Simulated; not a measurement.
# ScS: the cost of one run

Method: DFT PBEsol, with the methods named in each step.

## 1. Starting point

The structure is cubic, space group Fm-3m (No. 225). The conventional cell has a = 5.166 Å, b = 5.166 Å, c = 5.166 Å, α = 90.00°, β = 90.00°, γ = 90.00°. Sc (site symmetry m-3m) has 6 S at 2.58 Å in its first shell of neighbours. S (site symmetry m-3m) has 6 Sc at 2.58 Å in its first shell of neighbours.

Structure file:

```cif
data_structure
_symmetry_space_group_name_H-M 'Fm-3m'
_symmetry_Int_Tables_number 225
_cell_length_a 5.1660
_cell_length_b 5.1660
_cell_length_c 5.1660
_cell_angle_alpha 90.000
_cell_angle_beta 90.000
_cell_angle_gamma 90.000
_cell_volume 137.87
loop_
_atom_site_label
_atom_site_type_symbol
_atom_site_symmetry_multiplicity
_atom_site_Wyckoff_symbol
_atom_site_fract_x
_atom_site_fract_y
_atom_site_fract_z
_atom_site_occupancy
Sc1 Sc 4 b 0.50000 0.00000 0.00000 1
S1 S 4 a 0.00000 0.00000 0.00000 1
```

The file gives the conventional cell by its symmetry; the runs use the cell typed in the input.

Atoms are numbered in the order of the input: Sc1, S2.

## 2. The bond as given, LAPW

Contents of input.yaml:

```yaml
crystal:
  lattice:
    - [0.0, 2.583, 2.583]
    - [2.583, 0.0, 2.583]
    - [2.583, 2.583, 0.0]
  atoms:
    - { symbol: Sc, position: [0.5, 0.5, 0.5] }
    - { symbol: S, position: [0.0, 0.0, 0.0] }
kpoints:
  mp_grid: { grid: [8, 8, 8] }
scf:
  occupations: { method: fermi_dirac, width: 0.03 }
hamiltonian:
  xc: pbesol
  pseudopotentials: { kind: all_electron, lapw: { basis_error: 0.001 } }
output:
  forces: true
  stress: true
  eigenvalues: true
  populations: true
```

Started as:

```console
$ dft run input.yaml --threads 1 --pin off --max-ram 2048MiB --backend cpu --events-out ev --progress --plain --runs-dir out
```

**Question.** How long does this run take on 1 thread of Arm Neoverse V1, shared host, and how much memory does it need?

About 6.6 s, with a peak of 0.26 GiB.
